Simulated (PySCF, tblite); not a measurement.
# C₄H₅BrGeO: geometry, infrared bands and NMR shifts

What infrared bands and NMR shifts should C₄H₅BrGeO (`BrC1=CC=[CH][GeH2][O]1`) show?

The runs use tblite 0.8.0 and PySCF 2.14.0, with density-fitted response routines of our own; the level of theory stands in each step. All values are computed, except where a source is named. Atoms are numbered from 0 throughout.

## (1) The molecule as given

12 atoms, charge 0, multiplicity 1; geometry from: force field or distance geometry start.

Bonds of the start (Å): Br0–C1 1.92, C1–C2 1.34, C2–C3 1.50, C3–C4 1.34, C4–Ge5 1.90, Ge5–O6 1.81, O6–C1 1.40, C2–H7 1.09, C3–H8 1.07, C4–H9 1.09, Ge5–H10 1.55, Ge5–H11 1.55.

## (2) Geometry optimisation with GFN2-xTB

Job settings and geometry (Å):

```
{"job": {"kind": "relax", "xc": "GFN2-xTB", "basis": "xTB"}, "charge": 0, "multiplicity": 1}
Br     3.255200    -1.371700    -0.042600
C      1.461600    -0.673100    -0.022000
C      1.299800     0.645100    -0.166000
C     -0.007700     1.376300    -0.183900
C     -1.196600     0.787000    -0.015900
Ge    -1.312000    -1.090900     0.220300
O      0.425400    -1.590700     0.169100
H      2.178700     1.266800    -0.301100
H      0.025900     2.439100    -0.312500
H     -2.104900     1.380400    -0.034600
H     -1.927800    -1.421900     1.603600
H     -2.096300    -1.747100    -0.940400
```

Run with:

```
OMP_NUM_THREADS=1 python probes_run.py task.json out
```

The driver reads the jobs from task.json and runs them one after another.

Output:

```text
step      E/eV     max force
  0    -575.58963    2.133
  1    -575.72972    1.291
  2    -575.78479    0.581
  3    -575.81321    0.530
  4    -575.85171    0.507
  5    -575.87516    0.528
  6    -575.90645    0.423
  7    -575.92680    0.445
  8    -575.94295    0.402
  9    -575.95271    0.359
 10    -575.96088    0.307
 11    -575.96591    0.170
 12    -575.96837    0.111
 13    -575.96939    0.076
 14    -575.97000    0.084
 15    -575.97057    0.068
 16    -575.97096    0.045
 17    -575.97113    0.028
 18    -575.97120    0.020
 19    -575.97126    0.019
 20    -575.97132    0.024
 21    -575.97136    0.016
 22    -575.97138    0.011
 23    -575.97139    0.010
 24    -575.97140    0.009
```

The steps of the relaxation:

| step | energy from step 0 (eV) | largest force (eV/Å) |
| --- | --- | --- |
| 0 | 0.0000 | 2.1326 |
| 1 | -0.1401 | 1.2915 |
| 2 | -0.1952 | 0.5813 |
| 3 | -0.2236 | 0.5298 |
| 4 | -0.2621 | 0.5069 |
| 5 | -0.2855 | 0.5283 |
| 6 | -0.3168 | 0.4230 |
| 7 | -0.3372 | 0.4445 |
| 8 | -0.3533 | 0.4019 |
| 9 | -0.3631 | 0.3595 |
| 10 | -0.3712 | 0.3067 |
| 11 | -0.3763 | 0.1701 |
| 12 | -0.3787 | 0.1115 |
| 13 | -0.3798 | 0.0765 |
| 14 | -0.3804 | 0.0843 |
| 15 | -0.3809 | 0.0678 |
| 16 | -0.3813 | 0.0455 |
| 17 | -0.3815 | 0.0279 |
| 18 | -0.3816 | 0.0201 |
| 19 | -0.3816 | 0.0193 |
| 20 | -0.3817 | 0.0241 |
| 21 | -0.3817 | 0.0157 |
| 22 | -0.3817 | 0.0114 |
| 23 | -0.3818 | 0.0104 |
| 24 | -0.3818 | 0.0089 |

Distances of close pairs at the start and the end, largest changes first:

| bond | before (Å) | after (Å) | change (Å) |
| --- | --- | --- | --- |
| C1–O6 | 1.397 | 1.308 | -0.090 |
| C2–C3 | 1.498 | 1.434 | -0.064 |
| C4–Ge5 | 1.896 | 1.935 | +0.039 |
| Ge5–H10 | 1.550 | 1.513 | -0.037 |
| Ge5–H11 | 1.547 | 1.513 | -0.034 |
| Ge5–O6 | 1.809 | 1.822 | +0.013 |
| C3–H8 | 1.071 | 1.084 | +0.013 |
| Br0–C1 | 1.925 | 1.912 | -0.013 |

The final coordinates are the input of the step that follows.

## (3) Harmonic vibrations with GFN2-xTB

Job settings and geometry (Å):

```
{"job": {"kind": "ir", "xc": "GFN2-xTB", "basis": "xTB"}, "charge": 0, "multiplicity": 1}
Br     3.073360    -1.466114    -0.020002
C      1.354429    -0.629115    -0.012990
C      1.273557     0.700669    -0.174732
C      0.023155     1.403376    -0.180954
C     -1.195787     0.850736    -0.030311
Ge    -1.373759    -1.059829     0.222460
O      0.393285    -1.498965     0.158954
H      2.180773     1.266663    -0.305317
H      0.099861     2.475783    -0.321488
H     -2.068590     1.484537    -0.052265
H     -1.797776    -1.610051     1.566974
H     -1.961310    -1.918376    -0.876358
```

Output:

```text
mode    cm-1     km/mol
  1      82.0      0.54
  2     121.1      0.28
  3     170.4      4.99
  4     244.8      3.69
  5     296.2     17.60
  6     337.0      1.61
  7     452.4     29.56
  8     503.7     14.82
  9     512.9     66.39
 10     531.2     90.24
 11     557.2     10.16
 12     597.1     19.11
 13     679.6     79.84
 14     712.4     35.58
 15     811.5      3.82
 16     830.8    252.49
 17     849.2     24.50
 18     922.5      2.71
 19    1012.5     33.99
 20    1096.3    140.95
 21    1182.2      4.17
 22    1292.3     33.04
 23    1346.9     68.84
 24    1528.6    330.30
 25    1639.9    147.37
 26    1882.4    244.08
 27    1916.9    483.03
 28    3029.5     28.81
 29    3068.1     20.16
 30    3118.8     16.13
```

Which atoms move in the most intense modes:

| cm⁻¹ | km/mol | atoms |
| --- | --- | --- |
| 531 | 90.2 | H10 34 %, H11 34 % |
| 680 | 79.8 | C4 27 %, H11 19 %, H10 19 %, C1 14 % |
| 831 | 252.5 | H10 47 %, H11 47 % |
| 1096 | 140.9 | H7 29 %, H9 23 %, O6 19 %, C1 11 % |
| 1529 | 330.3 | C3 40 %, C4 23 %, C2 19 %, C1 15 % |
| 1640 | 147.4 | C1 37 %, C2 26 %, C3 18 %, C4 12 % |
| 1882 | 244.1 | H10 51 %, H11 48 % |
| 1917 | 483.0 | H11 51 %, H10 48 % |

## (4) NMR shieldings: PBE0/pcSseg-1

The job, as its differences from that of step 3:

```diff
@@ -1,2 +1,2 @@
-{"job": {"kind": "ir", "xc": "GFN2-xTB", "basis": "xTB"}, "charge": 0, "multiplicity": 1}
+{"job": {"kind": "nmr", "xc": "PBE0", "basis": "pcSseg-1"}, "charge": 0, "multiplicity": 1}
 Br     3.073360    -1.466114    -0.020002
```

Method: GIAO PBE0/pcSseg-1 NMR shielding, non-relativistic, gas phase.

Output:

```text
coarse grid: 53008 points
cycle   1  E = -4880.3058891649  dE = -7.042e-01  |g| = 1.285e+00  |ddm| = 3.722e+00
cycle   2  E = -4880.1559905444  dE =  1.499e-01  |g| = 1.441e+00  |ddm| = 1.515e+00
cycle   3  E = -4880.4324518325  dE = -2.765e-01  |g| = 3.112e-01  |ddm| = 1.127e+00
cycle   4  E = -4880.4477819788  dE = -1.533e-02  |g| = 1.104e-01  |ddm| = 2.699e-01
cycle   5  E = -4880.4494581263  dE = -1.676e-03  |g| = 2.876e-02  |ddm| = 1.017e-01
cycle   6  E = -4880.4496315496  dE = -1.734e-04  |g| = 1.155e-02  |ddm| = 3.578e-02
cycle   7  E = -4880.4496611546  dE = -2.960e-05  |g| = 2.090e-03  |ddm| = 1.026e-02
cycle   8  E = -4880.4496618919  dE = -7.373e-07  |g| = 1.245e-03  |ddm| = 3.126e-03
final grid: 109016 points
cycle   9  E = -4880.4496890423  dE =  8.124e-07  |g| = 2.164e-03  |ddm| = 3.326e-03
cycle  10  E = -4880.4496860752  dE =  2.967e-06  |g| = 3.971e-03  |ddm| = 5.601e-03
cycle  11  E = -4880.4496902483  dE = -4.173e-06  |g| = 2.854e-04  |ddm| = 3.668e-03
cycle  12  E = -4880.4496902686  dE = -2.033e-08  |g| = 4.304e-05  |ddm| = 2.876e-04
cycle  13  E = -4880.4496902690  dE = -3.993e-10  |g| = 8.357e-06  |ddm| = 4.253e-05
converged SCF energy = -4880.4496902690

GIAO shielding tensors (ppm)
atom      isotropic    diamagn.    paramagn.     s11        s22        s33       span
  0 Br    1801.481    3121.887   -1320.406   1095.144   1423.774   2885.525   1790.381
  1 C       16.544     243.512    -226.969    -64.435     55.904     58.162    122.597
  2 C       82.228     255.024    -172.797    -10.307    115.290    141.700    152.007
  3 C       35.296     251.997    -216.700    -88.347     31.619    162.617    250.963
  4 C       82.291     259.860    -177.569    -18.029     99.559    165.343    183.372
  5 Ge    1324.241    2753.979   -1429.737   1248.784   1256.228   1467.712    218.928
  6 O      170.069     402.884    -232.815     82.194    135.694    292.318    210.124
  7 H       26.343      30.837      -4.495     22.311     25.599     31.118      8.806
  8 H       24.731      29.657      -4.927     22.646     24.135     27.411      4.765
  9 H       26.555      30.500      -3.945     24.288     27.069     28.306      4.018
 10 H       25.558      27.500      -1.942     19.041     21.277     36.356     17.315
 11 H       25.561      27.501      -1.941     19.044     21.279     36.359     17.315
```

It took 61 s on 1 thread of Arm Neoverse N1, shared host; peak memory 1 GiB.

The references, computed at this level on geometries of the same kind, shield at (ppm): 1H TMS 31.72, 13C TMS 186.9, 17O H2O 336.1, 73Ge GeMe4 1331, 79Br HBr 2622. Their shielding less the atom's gives the shift. The references are single molecules in the gas phase, so shifts against H2O, NH3, PH3, H3PO4 or CFCl3 are not on the usual liquid scales and can be off by tens of ppm. Atoms listed in one row are averaged.

| atoms | environment | σ (ppm) | δ (ppm) |
| --- | --- | --- | --- |
| C1 | alkene carbon bearing oxygen | 16.5 | 170.4 |
| C3 | alkene CH | 35.3 | 151.6 |
| C2 | β carbon of an enol-ether or enamine type C=C | 82.2 | 104.7 |
| C4 | alkene CH | 82.3 | 104.6 |
| H8 | hydrogen on an alkene CH | 24.73 | 6.99 |
| H10, H11 | hydrogen on a germanium bonded to C, O, in a 6-membered ring | 25.56 | 6.16 |
| H7 | hydrogen on a β carbon of an enol-ether or enamine type C=C | 26.34 | 5.37 |
| H9 | hydrogen on an alkene CH | 26.55 | 5.16 |
| Br0 | bromine bonded to C | 1801 | 821 |
| Ge5 | germanium bonded to C, O, 2 H, in a 6-membered ring | 1324 | 7 |
| O6 | oxygen bonded to C, Ge, in a 6-membered ring | 170.1 | 166.0 |

The run also stored atomic charges by several schemes (e):

| atoms | Mulliken | IAO | Hirshfeld | ESP fit |
| --- | --- | --- | --- | --- |
| Br0 | -0.11 | 0.00 | -0.03 | -0.07 |
| C1 | 0.25 | 0.19 | 0.09 | 0.20 |
| C2 | -0.11 | -0.28 | -0.12 | -0.31 |
| C3 | -0.04 | -0.10 | -0.03 | 0.11 |
| C4 | -0.47 | -0.46 | -0.17 | -0.60 |
| Ge5 | 0.80 | 0.86 | 0.44 | 0.82 |
| O6 | -0.64 | -0.50 | -0.19 | -0.37 |

Mayer bond orders: Br0–C1 1.04, C1–C2 1.55, C2–C3 1.17, C3–C4 1.74, C4–Ge5 0.94, Ge5–O6 0.63, O6–C1 1.15.

Ring of atoms C1, C2, C3, C4, Ge5, O6: NICS(0) 1.0, NICS(1) -0.4, NICS(1)zz 4.2 ppm (means of both faces).

## (5) Results

| quantity | value |
| --- | --- |
| strongest single infrared mode (GFN2-xTB) | 1917 cm⁻¹, 483 km/mol |
| zero-point energy (GFN2-xTB) | 44.8 kcal/mol |
| 13C shifts against TMS (PBE0/pcSseg-1) | 170.4, 151.6, 104.7, 104.6 ppm |
| 1H shifts against TMS (PBE0/pcSseg-1, means over atoms taken as alike) | 6.99, 6.16, 5.37, 5.16 ppm |
| 79Br shifts against HBr (PBE0/pcSseg-1) | 821 ppm |
| 73Ge shifts against GeMe4 (PBE0/pcSseg-1) | 7 ppm |
| 17O shifts against H2O (PBE0/pcSseg-1) | 166.0 ppm |

In words: Relaxing lowered the energy by 0.382 eV in 24 steps; the close pair that moved most is C1–O6, from 1.397 to 1.308 Å. No mode is imaginary among the 30: a minimum at this level. The strongest single mode, at 1917 cm⁻¹, moves mainly H11 and H10. GFN2-xTB is a fitted tight-binding method: band positions and strengths are rough. Its intensities can rank the bands wrongly. C1 stands next to heavy halogen, whose spin-orbit shielding this run leaves out, so the computed shift lies too far downfield, most of all for carbon beside Br or I. At PBE0/pcSseg-1: The widest tensor belongs to Br0: span 1790 ppm, with a paramagnetic part of -1320 ppm. Spin-orbit coupling is left out, which matters for shieldings and couplings at and beside the heavy atoms.
